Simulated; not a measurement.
CH8OSi2, SMILES [SiH3]CO[SiH3]: an atomisation energy, run with the DFT code, driven from Python.

Input file `ch8osi2.xyz`:
```text
12

Si   -1.67980    1.25790    0.15990
C    -0.15110    0.30670    0.39340
O     0.19430   -0.54630   -0.70620
Si    1.68650   -1.44880   -0.55610
H    -1.60810    2.20310   -1.04190
H    -1.98370    2.15440    1.35020
H    -2.87100    0.40630   -0.03890
H     0.69950    1.04540    0.57500
H    -0.27840   -0.27790    1.34280
H     2.76920   -0.54970   -0.32720
H     1.79550   -2.26460   -1.76030
H     1.50400   -2.34160    0.64350
```

The script, `tae_ch8osi2.py`:
```python
"""Energy to split CH8OSi2 into its atoms."""

from collections import Counter

import dft as az

BASIS = "cc-pVDZ"
FUNCTIONAL = "B3LYP"


def energy(molecule, charge=0, unpaired=0):
    calc = (
        molecule.calculation()
        .basis(gaussian=BASIS)
        .functional(FUNCTIONAL)
    )
    if charge:
        calc = calc.charge(charge)
    if unpaired:
        calc = calc.spin("collinear", total=unpaired)
    return calc.run(threads=1).report["free_energy_ev"]

geometry = az.Crystal.molecule_from_extxyz("ch8osi2.xyz")

# Hund ground states
unpaired = {"Si": 2, "C": 2, "O": 2, "H": 1}
counts = Counter(site.symbol for site in geometry.cartesian_sites)
atom_energy = {s: energy(az.Crystal.molecule().atom(s, (0, 0, 0)), 0, unpaired[s]) for s in counts}
whole = energy(geometry, 0, 0)
for s, e in atom_energy.items():
    print(f"{s:2s} x{counts[s]}  {e:14.5f} eV")
print(f"CH8OSi2: {whole:.5f} eV")
split = sum(counts[s] * e for s, e in atom_energy.items()) - whole
print(f"atomisation energy (no zero-point term): {23.060548 * split:.1f} kcal/mol, {split / sum(counts.values()):.3f} eV an atom")
```

What does it cost to take this molecule apart into atoms?

908.7 kcal/mol from the electronic energies, without the zero-point term.

What the script printed:

```console
$ python tae_ch8osi2.py
Si x2     -7874.66638 eV
C  x1     -1030.00471 eV
O  x1     -2042.71786 eV
H  x8       -13.63992 eV
CH8OSi2: -18970.57802 eV
atomisation energy (no zero-point term): 908.7 kcal/mol, 3.284 eV an atom
```

Reading the output:
- Total energies depend on the basis set; only differences at equal settings carry meaning.
- The geometry is a force-field or estimated start, not a minimum of this method, and the basis set is short of its limit. All parts are taken at fixed geometry, without zero-point energy.
- b3lyp holds the VWN-RPA fit, as in Gaussian; the form of ORCA and Turbomole is b3lyp5.
- For Al to Cl the sets with a tight d function, cc-pV(X+d)Z, are usual.
- Wall time of the script: 6.7 s on 1 thread of Intel(R) Xeon(R) Platinum 8488C (Sapphire Rapids), on a shared host, peak memory 0.27 GiB.

(Lines on the test bed's own set-up are left out of the output.)
